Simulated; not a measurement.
Here is an input file for C3H8BN, SMILES C=CB(C)N. Write the same calculation for the Python package.

```yaml
crystal:
  periodic: [false, false, false]
  atoms:
    - { symbol: C, position_ang: [-1.9571, 0.1577, 0.2] }
    - { symbol: C, position_ang: [-0.9589, 0.3922, -0.6156] }
    - { symbol: B, position_ang: [0.4851, 0.0069, -0.2221] }
    - { symbol: C, position_ang: [0.9203, -0.6401, 1.2018] }
    - { symbol: "N", position_ang: [1.6582, 0.2533, -1.2044] }
    - { symbol: H, position_ang: [-2.9978, 0.5062, -0.1458] }
    - { symbol: H, position_ang: [-1.8722, -0.2352, 1.1786] }
    - { symbol: H, position_ang: [-1.0761, 0.856, -1.599] }
    - { symbol: H, position_ang: [1.9396, -0.8281, 1.3298] }
    - { symbol: H, position_ang: [0.301, -1.6093, 1.3308] }
    - { symbol: H, position_ang: [0.5293, 0.0404, 2.0387] }
    - { symbol: H, position_ang: [1.4469, -0.2424, -2.0521] }
    - { symbol: H, position_ang: [1.602, 1.3076, -1.4257] }
basis:
  gaussian: { orbitals: STO-3G }
correlation:
  method: ccsd
  electrons: valence
scf:
  lower_state_search: standard
output:
  forces: true
```

On the command line:
```console
$ dft run input.yaml --threads 1 --pin off --max-ram 4096MiB --backend cpu --events-out ev --progress --plain --runs-dir out
Engine: dft, x86_64-unknown-linux-gnu
Functional definition: HF
  exchange = exact_x
  correlation = 0
451 factors; integrals over basis functions are off by at most 7.5e-5 eV
mean field evaluation 1: about -5302.6741 eV, gradient 2.1e1 eV
mean field evaluation 2: about -5302.8571 eV, gradient 2.1e1 eV
mean field evaluation 4: about -5304.4671 eV, gradient 1.4e0 eV
mean field evaluation 8: about -5304.4758 eV, gradient 2.3e-2 eV
mean field evaluation 16: about -5304.3006 eV, gradient 2.5e-1 eV
mean field -5304.47580146 eV, -194.9358902007 hartree, gradient 1.3e-6 eV, S^2 0.000000; 0 other end points of the search recorded, 0 dependent functions left out; unrestricted orbitals would lower it
5 core orbitals not correlated: weight in the atoms' cores, before any rotation towards them, 1.000 or more for the frozen orbitals, at most 0.000 for the correlated occupied ones
reference -5304.47580146 eV, -194.9358902007 hartree; 14, 14 occupied and 14, 14 virtual orbitals, 451 factors
second order -6.82200142 eV of doubles, -0.00000000 eV of singles
cycle   1  -8.12510669 eV  change    -1.3e0 eV  update   8.9e-2
cycle   2  -8.75992615 eV  change   -6.3e-1 eV  update   3.6e-2
cycle   3  -8.82918988 eV  change   -6.9e-2 eV  update   9.5e-3
cycle   4  -8.83809549 eV  change   -8.9e-3 eV  update   3.7e-3
cycle   5  -8.83719363 eV  change    9.0e-4 eV  update   1.0e-3
cycle   6  -8.83680665 eV  change    3.9e-4 eV  update   4.6e-4
cycle   7  -8.83675359 eV  change    5.3e-5 eV  update   2.5e-4
cycle   8  -8.83682296 eV  change   -6.9e-5 eV  update   1.3e-4
cycle   9  -8.83683446 eV  change   -1.1e-5 eV  update   6.7e-5
cycle  10  -8.83681824 eV  change    1.6e-5 eV  update   2.6e-5
cycle  11  -8.83681834 eV  change   -9.8e-8 eV  update   8.1e-6
cycle  12  -8.83681913 eV  change   -7.9e-7 eV  update   2.9e-6
the calculation of the forces begins
Total energy: -5313.31262058 eV, -195.2606373138 hartree
Atom 0 at    -1.957100     0.157700     0.200000 Å, force    -5.065628     1.634116    -1.173354 eV/Å
Atom 1 at    -0.958900     0.392200    -0.615600 Å, force     3.051148     0.057230    -1.209000 eV/Å
Atom 2 at     0.485100     0.006900    -0.222100 Å, force     2.876066    -0.321843    -0.062393 eV/Å
Atom 3 at     0.920300    -0.640100     1.201800 Å, force    -5.575799     0.327246     0.272147 eV/Å
Atom 4 at     1.658200     0.253300    -1.204400 Å, force     0.528257     1.681103     3.802528 eV/Å
Atom 5 at    -2.997800     0.506200    -0.145800 Å, force     0.985786    -0.752096     0.913567 eV/Å
Atom 6 at    -1.872200    -0.235200     1.178600 Å, force     0.212141    -0.981736     1.964623 eV/Å
Atom 7 at    -1.076100     0.856000    -1.599000 Å, force    -0.630078     0.238518    -0.457785 eV/Å
Atom 8 at     1.939600    -0.828100     1.329800 Å, force     2.864566    -0.524245     0.230774 eV/Å
Atom 9 at     0.301000    -1.609300     1.330800 Å, force     1.117057     1.054547    -0.038077 eV/Å
Atom 10 at     0.529300     0.040400     2.038700 Å, force     0.680538    -0.706258    -0.747429 eV/Å
Atom 11 at     1.446900    -0.242400    -2.052100 Å, force    -0.854669    -0.896568    -2.939961 eV/Å
Atom 12 at     1.602000     1.307600    -1.425700 Å, force    -0.189386    -0.810013    -0.555641 eV/Å
Dipole moment:    -0.388083     0.087585    -0.102075 e Å
```

Script `c3h8bn_energy.py`:
```python
"""Electronic structure of the C3H8BN molecule."""

import argparse
import json
import sys
import warnings

import dft
import numpy as np

parser = argparse.ArgumentParser(description="Electronic structure of the C3H8BN molecule.")
parser.add_argument("--basis-set", required=True, help="basis")
parser.add_argument("--level", required=True, help="wavefunction method")
args = parser.parse_args()

warnings.simplefilter("ignore", dft.DeckWarning)

c3h8bn = (
    dft.Crystal.molecule()
    .atom("C", (-1.9571, 0.1577, 0.2))
    .atom("C", (-0.9589, 0.3922, -0.6156))
    .atom("B", (0.4851, 0.0069, -0.2221))
    .atom("C", (0.9203, -0.6401, 1.2018))
    .atom("N", (1.6582, 0.2533, -1.2044))
    .atom("H", (-2.9978, 0.5062, -0.1458))
    .atom("H", (-1.8722, -0.2352, 1.1786))
    .atom("H", (-1.0761, 0.856, -1.599))
    .atom("H", (1.9396, -0.8281, 1.3298))
    .atom("H", (0.301, -1.6093, 1.3308))
    .atom("H", (0.5293, 0.0404, 2.0387))
    .atom("H", (1.4469, -0.2424, -2.0521))
    .atom("H", (1.602, 1.3076, -1.4257))
)

model = c3h8bn.calculation()
model = model.basis(gaussian=args.basis_set)
model = model.correlation(args.level, electrons="valence")
model = model.scf(lower_state_search="standard").forces()
try:
    summary = model.run(threads=1).report
except dft.DftError as error:
    sys.exit(f"{type(error).__name__}: {error}")

print("reference energy %16.6f eV" % summary["reference_energy_ev"])
print("total energy     %16.6f eV" % summary["free_energy_ev"])
print("occupied (up, down):", summary["n_occupied"], " virtual:", summary["n_virtual"], " frozen:", summary["n_frozen"])

parts = summary["correlation"]
for name in ("random_phase", "coupled_cluster", "perturbative"):
    if name in parts:
        print(f"{name:16s} {parts[name]['energy']['hartree']:12.7f} Ha")
if "second_order" in parts:
    pair = parts["second_order"]
    print(f"MP2 same spin {pair['same_spin']['hartree']:.7f} Ha, opposite spin {pair['opposite_spin']['hartree']:.7f} Ha")

symbols = [site.symbol for site in c3h8bn.cartesian_sites]
print("forces (eV/A)")
for symbol, f in zip(symbols, summary["forces_ev_ang"]):
    print(f"  {symbol:2s} {f[0]:9.4f} {f[1]:9.4f} {f[2]:9.4f}")

charges = summary["charge_distribution"]
dipole = np.array(charges["dipole_moment_e_ang"]) * 4.803205
print("dipole (D): {:.3f} {:.3f} {:.3f}, length {:.3f}".format(*dipole, np.linalg.norm(dipole)))
print("atom  Mulliken   Lowdin")
for symbol, m, l in zip(symbols, charges["mulliken_charges_e"], charges["lowdin_charges_e"]):
    print(f"{symbol:4s} {m:9.3f} {l:8.3f}")
with open("c3h8bn.json", "w") as handle:
    json.dump({k: summary[k] for k in ("free_energy_ev", "reference_energy_ev", "n_occupied", "n_virtual")}, handle, indent=1)
```

```console
$ python c3h8bn_energy.py --basis-set STO-3G --level ccsd
reference energy     -5304.475801 eV
total energy         -5313.312621 eV
occupied (up, down): [14, 14]  virtual: [14, 14]  frozen: 5
coupled_cluster    -0.3247471 Ha
MP2 same spin -0.0337792 Ha, opposite spin -0.2169247 Ha
forces (eV/A)
  C    -5.0656    1.6341   -1.1734
  C     3.0511    0.0572   -1.2090
  B     2.8761   -0.3218   -0.0624
  C    -5.5758    0.3272    0.2721
  N     0.5283    1.6811    3.8025
  H     0.9858   -0.7521    0.9136
  H     0.2121   -0.9817    1.9646
  H    -0.6301    0.2385   -0.4578
  H     2.8646   -0.5242    0.2308
  H     1.1171    1.0545   -0.0381
  H     0.6805   -0.7063   -0.7474
  H    -0.8547   -0.8966   -2.9400
  H    -0.1894   -0.8100   -0.5556
dipole (D): -1.864 0.421 -0.490, length 1.973
atom  Mulliken   Lowdin
C       -0.093   -0.033
C       -0.170   -0.103
B        0.390    0.229
C       -0.259   -0.159
N       -0.440   -0.296
H        0.048    0.026
H        0.072    0.042
H        0.050    0.028
H        0.068    0.040
H        0.040    0.025
H        0.042    0.026
H        0.138    0.093
H        0.114    0.081
```

These settings explore the input space; basis and method may be short of convergence. The geometry is a force-field or estimated start, not a minimum of this method, and the basis set is short of its limit. The Löwdin charges here are taken after orthogonalising the functions within each atom; they differ from plain Löwdin charges, and their signs can be unphysical. Run time: 1.1 s on 1 thread of Intel(R) Xeon(R) 6975P-C (Granite Rapids), with other jobs on the host, peak memory 0.17 GiB.

(A comment or docstring line of the script was reworded after the run, the code is as it ran; lines on the test bed's own set-up are left out of the output.)
